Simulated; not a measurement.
# AsH₇SSi₂: two torsions

A grid of calculations on AsH₇SSi₂, SMILES [SiH3][SiH2][AsH]S, to see where the energy is lowest and how it rises around there.

Computed with an electronic-structure code. Level: RKS PBE-D4/def2-SVP.

## 1. Starting geometry

SMILES `[SiH3][SiH2][AsH]S`, 11 atoms, charge 0, spin multiplicity 1.

Atoms are counted from 1 here; the program's logs count them from 0.

Bond lengths: Si1–Si2 2.350 Å, Si1–H5 1.503 Å, Si1–H6 1.507 Å, Si1–H7 1.506 Å, Si2–As3 2.404 Å, Si2–H8 1.506 Å, Si2–H9 1.510 Å, As3–S4 2.293 Å, As3–H10 1.545 Å, S4–H11 1.364 Å. Angles: Si2–Si1–H5 110.0°, Si2–Si1–H6 111.5°, Si2–Si1–H7 108.3°, H5–Si1–H6 109.1°, H5–Si1–H7 109.1°, H6–Si1–H7 108.8°, Si1–Si2–As3 111.8°, Si1–Si2–H8 112.1°, Si1–Si2–H9 110.2°, As3–Si2–H8 106.2°, As3–Si2–H9 108.0°, H8–Si2–H9 108.4°, Si2–As3–S4 94.0°, Si2–As3–H10 92.3°, S4–As3–H10 95.3°, As3–S4–H11 92.8°.

Geometry (Å):

```xyz
11
charge 0, multiplicity 1
Si   -0.8860    1.5707   -0.1288
Si    0.0777   -0.0809    1.2364
As    1.5917   -1.4834    0.0043
S     0.0875   -1.9058   -1.6743
H    -1.5718    0.9315   -1.3041
H    -1.8857    2.4016    0.6326
H     0.2127    2.4711   -0.6302
H    -0.9567   -0.9999    1.8305
H     0.8488    0.5609    2.3655
H     2.2470   -0.2712   -0.6932
H     0.3002   -3.2516   -1.6180
```

This geometry comes from a loose relaxation at PBE in a small basis, which is not shown.

## 2. The minimum at this level

input.yaml

```yaml
crystal:
  periodic: [false, false, false]
  atoms:
    - { symbol: Si, position_ang: [-0.886003, 1.570731, -0.128824] }
    - { symbol: Si, position_ang: [0.07773, -0.080938, 1.236353] }
    - { symbol: As, position_ang: [1.591684, -1.483388, 0.004279] }
    - { symbol: S, position_ang: [0.087533, -1.905816, -1.674343] }
    - { symbol: H, position_ang: [-1.571789, 0.93153, -1.304144] }
    - { symbol: H, position_ang: [-1.885704, 2.401639, 0.632623] }
    - { symbol: H, position_ang: [0.212658, 2.471086, -0.630155] }
    - { symbol: H, position_ang: [-0.95671, -0.999912, 1.830504] }
    - { symbol: H, position_ang: [0.848764, 0.560942, 2.365528] }
    - { symbol: H, position_ang: [2.247, -0.271152, -0.693235] }
    - { symbol: H, position_ang: [0.300238, -3.251624, -1.617986] }
basis:
  gaussian: { orbitals: def2-SVP }
hamiltonian:
  xc: pbe
  dispersion: d4
output:
  forces: true
relax:
  f_tol: 0.003
  max_steps: 120
```

Command:

```console
$ dft run input.yaml --threads 1 --pin off --max-ram 2560MiB --backend cpu --events-out ev --progress --plain --runs-dir out
```

The program printed:

```text
Warning: RAYON_NUM_THREADS=1 ignored (pool sized by the plan → 1); use --threads N
The last accepted step is kept in <dir> (removed where the run ends without a failure and the disk answers)
Engine: dft, x86_64-unknown-linux-gnu
Functional definition: PBE
  parameter kappa = 0.804
  parameter beta = 0.06672455060314922
  exchange = pbe_x(kappa = kappa, mu = beta*pi^2/3)
  correlation = pbe_c(beta = beta)
1366 factors; their error is unknown
mean field evaluation 1: about -87506.9786 eV, gradient 2.1e1 eV
mean field evaluation 2: about -87506.9366 eV, gradient 2.4e1 eV
mean field evaluation 4: about -87508.3183 eV, gradient 1.3e0 eV
mean field evaluation 8: about -87508.2033 eV, gradient 5.2e-2 eV
mean field -87508.20327005 eV, -3215.8671549839 hartree, gradient 5.4e-5 eV, S^2 0.000000; 0 other end points of the search recorded, 0 dependent functions left out
the calculation of the forces begins
reference -87508.20330842 eV, -3215.8671563937 hartree; 42, 42 occupied and 79, 79 virtual orbitals, 1366 factors
relax step   1: F+E_penalty+E_count = -87508.53993727 eV  Δ(F+E_penalty+E_count) = +0.000e0 eV  max|allowed force component| = 1.656e-2 eV/Å  Δτ_max = 0.0000 Å  (25 SCF iters, accepted)
these checks for a lower state are left out or cut short: starts, cluster_reference, orbital_swaps, neighbouring_geometries, increment
1366 factors; their error is unknown
mean field evaluation 16: about -87508.3248 eV, gradient 3.1e-1 eV
mean field -87508.20308592 eV, -3215.8671482172 hartree, gradient 2.1e-5 eV, S^2 0.000000; 0 other end points of the search recorded, 0 dependent functions left out
the calculation of the forces begins
reference -87508.20312428 eV, -3215.8671496270 hartree; 42, 42 occupied and 79, 79 virtual orbitals, 1366 factors
relax step   2: F+E_penalty+E_count = -87508.53992164 eV  Δ(F+E_penalty+E_count) = +1.563e-5 eV  max|allowed force component| = 2.225e-2 eV/Å  Δτ_max = 0.0070 Å  (22 SCF iters, rejected (line search))
these checks for a lower state are left out or cut short: starts, cluster_reference, orbital_swaps, neighbouring_geometries, increment
1366 factors; their error is unknown
mean field -87508.20324748 eV, -3215.8671541544 hartree, gradient 7.4e-5 eV, S^2 0.000000; 0 other end points of the search recorded, 0 dependent functions left out
the calculation of the forces begins
reference -87508.20328584 eV, -3215.8671555640 hartree; 42, 42 occupied and 79, 79 virtual orbitals, 1366 factors
relax step   3: F+E_penalty+E_count = -87508.54000559 eV  Δ(F+E_penalty+E_count) = -6.831e-5 eV  max|allowed force component| = 6.372e-3 eV/Å  Δτ_max = 0.0034 Å  (19 SCF iters, accepted)
these checks for a lower state are left out or cut short: starts, cluster_reference, orbital_swaps, neighbouring_geometries, increment
1366 factors; their error is unknown
mean field evaluation 32: about -87508.2032 eV, gradient 8.5e-6 eV
mean field -87508.20324524 eV, -3215.8671540721 hartree, gradient 8.5e-6 eV, S^2 0.000000; 0 other end points of the search recorded, 0 dependent functions left out
the calculation of the forces begins
reference -87508.20328359 eV, -3215.8671554813 hartree; 42, 42 occupied and 79, 79 virtual orbitals, 1366 factors
relax step   4: F+E_penalty+E_count = -87508.54005440 eV  Δ(F+E_penalty+E_count) = -4.881e-5 eV  max|allowed force component| = 2.844e-3 eV/Å  Δτ_max = 0.0124 Å  (29 SCF iters, accepted)
these checks for a lower state are left out or cut short: starts, cluster_reference, orbital_swaps, neighbouring_geometries, increment
1366 factors; their error is unknown
mean field -87508.20314904 eV, -3215.8671505367 hartree, gradient 1.7e-5 eV, S^2 0.000000; 0 other end points of the search recorded, 0 dependent functions left out
the calculation of the forces begins
reference -87508.20318738 eV, -3215.8671519459 hartree; 42, 42 occupied and 79, 79 virtual orbitals, 1366 factors
relax step   5: F+E_penalty+E_count = -87508.54006711 eV  Δ(F+E_penalty+E_count) = -1.271e-5 eV  max|allowed force component| = 2.583e-3 eV/Å  Δτ_max = 0.0077 Å  (22 SCF iters, accepted)
these checks for a lower state are left out or cut short: starts, cluster_reference, orbital_swaps, neighbouring_geometries, increment
1366 factors; their error is unknown
mean field -87508.20327282 eV, -3215.8671550854 hartree, gradient 2.5e-5 eV, S^2 0.000000; 0 other end points of the search recorded, 0 dependent functions left out
the calculation of the forces begins
reference -87508.20331117 eV, -3215.8671564948 hartree; 42, 42 occupied and 79, 79 virtual orbitals, 1366 factors
relax step   6: F+E_penalty+E_count = -87508.54007062 eV  Δ(F+E_penalty+E_count) = -3.507e-6 eV  max|allowed force component| = 6.807e-3 eV/Å  Δτ_max = 0.0063 Å  (22 SCF iters, accepted)
these checks for a lower state are left out or cut short: starts, cluster_reference, orbital_swaps, neighbouring_geometries, increment
1366 factors; their error is unknown
mean field -87508.20329323 eV, -3215.8671558356 hartree, gradient 4.1e-5 eV, S^2 0.000000; 0 other end points of the search recorded, 0 dependent functions left out
the calculation of the forces begins
reference -87508.20333158 eV, -3215.8671572449 hartree; 42, 42 occupied and 79, 79 virtual orbitals, 1366 factors
relax step   7: F+E_penalty+E_count = -87508.54008290 eV  Δ(F+E_penalty+E_count) = -1.227e-5 eV  max|allowed force component| = 1.803e-3 eV/Å  Δτ_max = 0.0023 Å  (19 SCF iters, accepted)
these checks for a lower state are left out or cut short: starts, cluster_reference, orbital_swaps, neighbouring_geometries, increment
1366 factors; their error is unknown
mean field -87508.20334420 eV, -3215.8671577086 hartree, gradient 7.6e-5 eV, S^2 0.000000; 0 other end points of the search recorded, 0 dependent functions left out
the calculation of the forces begins
reference -87508.20338255 eV, -3215.8671591180 hartree; 42, 42 occupied and 79, 79 virtual orbitals, 1366 factors
relax step   8: F+E_penalty+E_count = -87508.54008869 eV  Δ(F+E_penalty+E_count) = -5.793e-6 eV  max|allowed force component| = 2.037e-3 eV/Å  Δτ_max = 0.0019 Å  (19 SCF iters, accepted)
1366 factors; their error is unknown
mean field evaluation 64: about -87508.2033 eV, gradient 6.8e-3 eV
mean field -87508.20334420 eV, -3215.8671577086 hartree, gradient 7.6e-5 eV, S^2 0.000000; 1 other end points of the search recorded, 0 dependent functions left out
the calculation of the forces begins
reference -87508.20338255 eV, -3215.8671591180 hartree; 42, 42 occupied and 79, 79 virtual orbitals, 1366 factors
Total energy: -87508.54012704 eV, -3215.8795342498 hartree
Atom 0 at    -0.889093     1.566090    -0.130884 Å, force     0.000719     0.000137     0.000338 eV/Å
Atom 1 at     0.079953    -0.079069     1.238659 Å, force    -0.000547    -0.000959    -0.000364 eV/Å
Atom 2 at     1.587610    -1.491558     0.011927 Å, force    -0.001366     0.000032     0.001190 eV/Å
Atom 3 at     0.092120    -1.891358    -1.680600 Å, force    -0.000349    -0.002037     0.000478 eV/Å
Atom 4 at    -1.576713     0.921772    -1.302188 Å, force    -0.000516     0.000416    -0.000353 eV/Å
Atom 5 at    -1.889529     2.395811     0.630835 Å, force     0.000240     0.000034     0.000417 eV/Å
Atom 6 at     0.204454     2.469385    -0.637838 Å, force    -0.000425    -0.000839    -0.000307 eV/Å
Atom 7 at    -0.956270    -0.989514     1.842287 Å, force     0.000420     0.000592    -0.000426 eV/Å
Atom 8 at     0.856942     0.566534     2.361322 Å, force     0.000426     0.000464     0.000203 eV/Å
Atom 9 at     2.263250    -0.286209    -0.678380 Å, force     0.000936     0.000877    -0.000139 eV/Å
Atom 10 at     0.292678    -3.238788    -1.634538 Å, force     0.000464     0.001281    -0.001036 eV/Å
Dipole moment:     0.099559    -0.083491     0.107053 e Å
```

It took 35 s on 1 thread of Intel Xeon Platinum 8488C (Sapphire Rapids), shared host; peak memory 0.19 GiB.

Step by step:

| step | energy from step 1 (eV) | largest force component (eV/Å) |
| --- | --- | --- |
| 1 | 0.0000 | 0.0166 |
| 2 | 0.0000 | 0.0222 |
| 3 | -0.0001 | 0.0064 |
| 4 | -0.0001 | 0.0028 |
| 5 | -0.0001 | 0.0026 |
| 6 | -0.0001 | 0.0068 |
| 7 | -0.0001 | 0.0018 |
| 8 | -0.0002 | 0.0020 |

Distances of close pairs at the start and the end, largest changes first:

| bond | before (Å) | after (Å) | change (Å) |
| --- | --- | --- | --- |
| Si2–As3 | 2.404 | 2.403 | -0.001 |
| S4–H11 | 1.364 | 1.363 | -0.001 |
| As3–S4 | 2.293 | 2.294 | +0.000 |
| Si2–H9 | 1.510 | 1.510 | -0.000 |
| Si2–H8 | 1.506 | 1.506 | -0.000 |
| Si1–Si2 | 2.350 | 2.350 | +0.000 |
| As3–H10 | 1.545 | 1.545 | +0.000 |
| Si1–H5 | 1.503 | 1.503 | -0.000 |

## 3. Setting up the map

- dihedral Si2–As3–S4–H11: 9 values from −180 to 140 °, periodic
- dihedral Si1–Si2–As3–S4: 9 values from −180 to 140 °, periodic

Nothing else is relaxed (all other coordinates rigid). Energies count from the relaxed molecule at the same level. Points are written as (first, second).

Of the runs on the grid, 3 are shown in the steps below; the others differ only in the two coordinates.

[end of part 1 of 2]
